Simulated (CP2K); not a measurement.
# C2H6Cl2Si (dichlorodimethylsilane): BLYP-D3(BJ)/DZVP-MOLOPT-SR-GTH (core potential)

Aim: the energy change on altering one bond length of C2H6Cl2Si (dichlorodimethylsilane) at BLYP-D3(BJ)/DZVP-MOLOPT-SR-GTH (core potential), from 2 runs. 

The results are computed with CP2K 2026.2.

### Step 1. The system as given

The species is C2H6Cl2Si (11 atoms), meant as a singlet with charge 0. SMILES: `C[Si](C)(Cl)Cl`. Geometry: relaxed at PBE0-D4/def2-TZVP.

Bond lengths: C1–Si2 1.851 Å, Si2–C3 1.851 Å, Si2–Cl4 2.058 Å, Si2–Cl5 2.058 Å, C1–H6 1.093 Å, C1–H7 1.091 Å, C1–H8 1.093 Å, C3–H9 1.093 Å, C3–H10 1.091 Å, C3–H11 1.093 Å. Some angles: C1–Si2–C3 114.5°, C1–Si2–Cl4 108.6°, C1–Si2–Cl5 108.6°, C3–Si2–Cl4 108.6°, C3–Si2–Cl5 108.6°, Cl4–Si2–Cl5 107.7°, Si2–C1–H6 110.3°, Si2–C1–H7 110.5°, Si2–C1–H8 110.3°, Si2–C3–H9 110.3°.

### Step 2. The energy at BLYP-D3(BJ)/DZVP-MOLOPT-SR-GTH (core potential)

Contents of calc.inp:

```
&FORCE_EVAL
  METHOD QUICKSTEP
  &DFT
    BASIS_SET_FILE_NAME BASIS_MOLOPT
    POTENTIAL_FILE_NAME GTH_POTENTIALS
    CHARGE 0
    MULTIPLICITY 1
    # Quickstep
    &QS
      METHOD GPW
      EPS_DEFAULT 1.0E-10
    &END QS
    &MGRID
      CUTOFF 400
      REL_CUTOFF 50
      NGRIDS 4
    &END MGRID
    # no periodic images
    &POISSON
      PERIODIC NONE
      POISSON_SOLVER MULTIPOLE
    &END POISSON
    &SCF
      SCF_GUESS ATOMIC
      EPS_SCF 1.0E-06
      MAX_SCF 30
      &OT ON
        MINIMIZER DIIS
        PRECONDITIONER FULL_SINGLE_INVERSE
      &END OT
      &OUTER_SCF
        EPS_SCF 1.0E-06
        MAX_SCF 10
      &END OUTER_SCF
    &END SCF
    # exchange and correlation
    &XC
      &XC_FUNCTIONAL BLYP
      &END XC_FUNCTIONAL
      &VDW_POTENTIAL
        POTENTIAL_TYPE PAIR_POTENTIAL
        &PAIR_POTENTIAL
          TYPE DFTD3(BJ)
          PARAMETER_FILE_NAME dftd3.dat
          REFERENCE_FUNCTIONAL BLYP
          R_CUTOFF 15
        &END PAIR_POTENTIAL
      &END VDW_POTENTIAL
    &END XC
    # extra output
    &PRINT
      &MOMENTS
        PERIODIC F
        REFERENCE COM
        MAX_MOMENT 1
      &END MOMENTS
      &MO_CUBES
        NLUMO 5
        NHOMO -1
        WRITE_CUBE F
      &END MO_CUBES
      &HIRSHFELD OFF
      &END HIRSHFELD
    &END PRINT
  &END DFT
  &SUBSYS
    &CELL
      ABC [angstrom] 11.5 11.1 11
      PERIODIC NONE
    &END CELL
    &COORD
      UNIT bohr
      C     -2.7869303     0.4919524     1.0764447
      Si     0.0934281     0.7573644    -0.8889083
      C      2.6719405    -1.4241354     0.0176500
      Cl    -0.8651733     0.0747576    -4.5958895
      Cl     1.4180505     4.4072571    -0.6645600
      H     -2.3449234     0.8996608     3.0518888
      H     -4.2234623     1.8270817     0.4381330
      H     -3.5646282    -1.4168600     0.9514960
      H      3.2586437    -1.0678464     1.9651640
      H      4.3047961    -1.1657909    -1.2155285
      H      2.0382586    -3.3834223    -0.1358713
    &END COORD
    &TOPOLOGY
      &CENTER_COORDINATES
      &END CENTER_COORDINATES
    &END TOPOLOGY
    &KIND C
      BASIS_SET DZVP-MOLOPT-SR-GTH-q4
      POTENTIAL GTH-BLYP-q4
    &END KIND
    &KIND Si
      BASIS_SET DZVP-MOLOPT-SR-GTH-q4
      POTENTIAL GTH-BLYP-q4
    &END KIND
    &KIND Cl
      BASIS_SET DZVP-MOLOPT-SR-GTH-q7
      POTENTIAL GTH-BLYP-q7
    &END KIND
    &KIND H
      BASIS_SET DZVP-MOLOPT-SR-GTH-q1
      POTENTIAL GTH-BLYP-q1
    &END KIND
  &END SUBSYS
&END FORCE_EVAL

&GLOBAL
  PROJECT calc
  RUN_TYPE ENERGY
  PRINT_LEVEL MEDIUM
&END GLOBAL
```

Launch:

```console
$ OMP_NUM_THREADS=1 cp2k.psmp calc.inp > calc.out
```

What it wrote:

```text
CP2K| version string:                                       CP2K version 2026.2
[...]
 GLOBAL| Method name                                                        CP2K
[...]
 GLOBAL| Run type                                                         ENERGY
[...]
 DFT| Spin restricted Kohn-Sham (RKS) calculation                            RKS
 DFT| Multiplicity                                                             1
[...]
 DFT| Charge                                                                   0
[...]
 FUNCTIONAL| BECKE88:
 FUNCTIONAL| LYP:
[...]
 QS| Method:                                                                 GPW
[...]
 QS| Density cutoff [a.u.]:                                                200.0
[...]
 QS| Relative density cutoff [a.u.]:                                        25.0
[...]
                             - Atoms:                                         11
[...]
                             - Spherical basis functions:                     95
[...]
 Number of electrons:                                                         32
[...]
     1 OT DIIS     0.80E-01    1.3     0.15678302       -45.7668242374 -4.58E+01
[...]
    23 OT DIIS     0.80E-01    1.5     0.00000071       -48.8052238007 -2.38E-10
  *** SCF run converged in    23 steps ***
[...]
  Overlap energy of the core charge distribution:               0.00000172638244
  Self energy of the core charge distribution:               -112.85034989156392
  Core Hamiltonian energy:                                     29.31697161415164
  Hartree energy:                                              47.36114565041996
  Exchange-correlation energy:                                -12.60812623501351
  Dispersion energy:                                           -0.02486666509999
  Total energy:                                               -48.80522380072338
[...]
                     Mulliken Population Analysis
 #  Atom  Element  Kind  Atomic population                           Net charge
       1     C        1          4.346860                             -0.346860
       2     Si       2          3.415148                              0.584852
       3     C        1          4.346911                             -0.346911
       4     Cl       3          7.166135                             -0.166135
       5     Cl       3          7.166021                             -0.166021
       6     H        4          0.927358                              0.072642
       7     H        4          0.924545                              0.075455
       8     H        4          0.927564                              0.072436
       9     H        4          0.927483                              0.072517
      10     H        4          0.924610                              0.075390
      11     H        4          0.927366                              0.072634
 # Total charge                             32.000000                 -0.000000
[...]
 HOMO - LUMO gap [eV] :    7.272226
 ENERGY| Total FORCE_EVAL ( QS ) energy [hartree]            -48.805223800723375
[...]
```

It took 35 s on 1 thread of Arm Neoverse V2, shared host; peak memory 1.1 GiB.

### Step 3. The distorted shape

Contents of molecule.xyz:

```xyz
11

C     -1.825262    -0.705394     0.510270
Si    -0.301042    -0.564944    -0.529750
C      1.063448    -1.719344    -0.050020
Cl    -0.808312    -0.926164    -2.491400
Cl     0.750400     2.332220    -0.351670
H     -1.591362    -0.489644     1.555630
H     -2.585442     0.001126     0.172490
H     -2.236802    -1.715494     0.444150
H      1.373918    -1.530804     0.980560
H      1.927518    -1.582634    -0.702590
H      0.728118    -2.756154    -0.131260
```

Contents of run.inp:

```
&GLOBAL
    PROJECT run
    RUN_TYPE ENERGY
    PRINT_LEVEL MEDIUM
&END GLOBAL
&FORCE_EVAL
    METHOD QUICKSTEP
    &DFT
        BASIS_SET_FILE_NAME BASIS_MOLOPT
        POTENTIAL_FILE_NAME GTH_POTENTIALS
        &QS
            METHOD GPW
            EPS_DEFAULT 1.0E-10
        &END QS
        ! real-space grids
        &MGRID
            CUTOFF 400
            REL_CUTOFF 50
            NGRIDS 4
        &END MGRID
        &POISSON
            PERIODIC NONE
            POISSON_SOLVER MULTIPOLE
        &END POISSON
        &SCF
            SCF_GUESS ATOMIC
            EPS_SCF 1.0E-06
            MAX_SCF 80
            ADDED_MOS 3
            &DIAGONALIZATION
                ALGORITHM STANDARD
            &END DIAGONALIZATION
            &MIXING
                METHOD BROYDEN_MIXING
                ALPHA 0.3
                NBUFFER 8
            &END MIXING
        &END SCF
        &XC
            &XC_FUNCTIONAL BLYP
            &END XC_FUNCTIONAL
            &VDW_POTENTIAL
                POTENTIAL_TYPE PAIR_POTENTIAL
                &PAIR_POTENTIAL
                    TYPE DFTD3(BJ)
                    PARAMETER_FILE_NAME dftd3.dat
                    REFERENCE_FUNCTIONAL BLYP
                    R_CUTOFF 15
                &END PAIR_POTENTIAL
            &END VDW_POTENTIAL
        &END XC
        ! extra output
        &PRINT
            &MOMENTS
                PERIODIC F
                REFERENCE COM
                MAX_MOMENT 1
            &END MOMENTS
            &MO ON
                ENERGIES T
                OCCUPATION_NUMBERS T
                NDIGITS 6
                &EACH
                    QS_SCF 0
                &END EACH
                ADD_LAST NUMERIC
            &END MO
            &HIRSHFELD OFF
            &END HIRSHFELD
        &END PRINT
    &END DFT
    &SUBSYS
        &CELL
            ABC 11.5 12.1 11
            PERIODIC NONE
        &END CELL
        &TOPOLOGY
            COORD_FILE_NAME molecule.xyz
            COORD_FILE_FORMAT XYZ
            &CENTER_COORDINATES
            &END CENTER_COORDINATES
        &END TOPOLOGY
        &KIND C
            BASIS_SET DZVP-MOLOPT-SR-GTH-q4
            POTENTIAL GTH-BLYP-q4
        &END KIND
        &KIND Si
            BASIS_SET DZVP-MOLOPT-SR-GTH-q4
            POTENTIAL GTH-BLYP-q4
        &END KIND
        &KIND Cl
            BASIS_SET DZVP-MOLOPT-SR-GTH-q7
            POTENTIAL GTH-BLYP-q7
        &END KIND
        &KIND H
            BASIS_SET DZVP-MOLOPT-SR-GTH-q1
            POTENTIAL GTH-BLYP-q1
        &END KIND
    &END SUBSYS
&END FORCE_EVAL
```

Launch:

```console
$ OMP_NUM_THREADS=1 cp2k.psmp -i run.inp -o run.out
```

What it wrote:

```text
CP2K| version string:                                       CP2K version 2026.2
[...]
 GLOBAL| Method name                                                        CP2K
[...]
 GLOBAL| Run type                                                         ENERGY
[...]
 DFT| Spin restricted Kohn-Sham (RKS) calculation                            RKS
 DFT| Multiplicity                                                             1
[...]
 DFT| Charge                                                                   0
[...]
 FUNCTIONAL| BECKE88:
 FUNCTIONAL| LYP:
[...]
 QS| Method:                                                                 GPW
[...]
 QS| Density cutoff [a.u.]:                                                200.0
[...]
 QS| Relative density cutoff [a.u.]:                                        25.0
[...]
                             - Atoms:                                         11
[...]
                             - Spherical basis functions:                     95
[...]
 Number of electrons:                                                         32
[...]
     1 NoMix/Diag. 0.30E+00    1.4     1.27028581       -47.7365681923 -4.77E+01
[...]
    22 Broy./Diag. 0.30E+00    2.1     0.00000081       -48.7222695160  5.21E-06
  *** SCF run converged in    22 steps ***
[...]
  Overlap energy of the core charge distribution:               0.00000172566192
  Self energy of the core charge distribution:               -112.85034989156392
  Core Hamiltonian energy:                                     28.99528237253531
  Hartree energy:                                              47.63161586459220
  Exchange-correlation energy:                                -12.47563225140618
  Dispersion energy:                                           -0.02318733585131
  Total energy:                                               -48.72226951603198
[...]
                     Mulliken Population Analysis
 #  Atom  Element  Kind  Atomic population                           Net charge
       1     C        1          4.321567                             -0.321567
       2     Si       2          3.321432                              0.678568
       3     C        1          4.321875                             -0.321875
       4     Cl       3          7.104971                             -0.104971
       5     Cl       3          7.430083                             -0.430083
       6     H        4          0.918599                              0.081401
       7     H        4          0.915700                              0.084300
       8     H        4          0.915634                              0.084366
       9     H        4          0.918735                              0.081265
      10     H        4          0.915889                              0.084111
      11     H        4          0.915515                              0.084485
 # Total charge                             32.000000                  0.000000
[...]
 ENERGY| Total FORCE_EVAL ( QS ) energy [hartree]            -48.722269516031979
[...]
```

Wall time 44 s (1 thread of Arm Neoverse V2, shared host); peak memory 2.1 GiB.

### Step 4. What came out

At BLYP-D3(BJ)/DZVP-MOLOPT-SR-GTH (core potential):

| quantity | value |
| --- | --- |
| first shape: total energy | -48.80522 Eh |
| first shape: dipole moment | 2.21 D |
| first shape: HOMO energy | -7.07 eV |
| first shape: LUMO energy | 0.21 eV |
| first shape: HOMO–LUMO gap | 7.27 eV |
| first shape: dispersion energy | -65.29 kJ/mol |
| distorted shape: total energy | -48.72227 Eh |
| distorted shape: dipole moment | 6.35 D |
| distorted shape: HOMO energy | -5.57 eV |
| distorted shape: LUMO energy | -3.71 eV |
| distorted shape: HOMO–LUMO gap | 1.86 eV |
| distorted shape: dispersion energy | -60.88 kJ/mol |
| energy change with the Si2–Cl5 bond stretched from 2.058 to 3.087 Å | 2.257 eV |

With the Si2–Cl5 bond stretched from 2.058 to 3.087 Å the energy rises by 2.26 eV (218 kJ/mol). The first shape isn't relaxed at this level, so the change isn't measured from a minimum. A restricted reference can't describe the breaking bond well at this length.
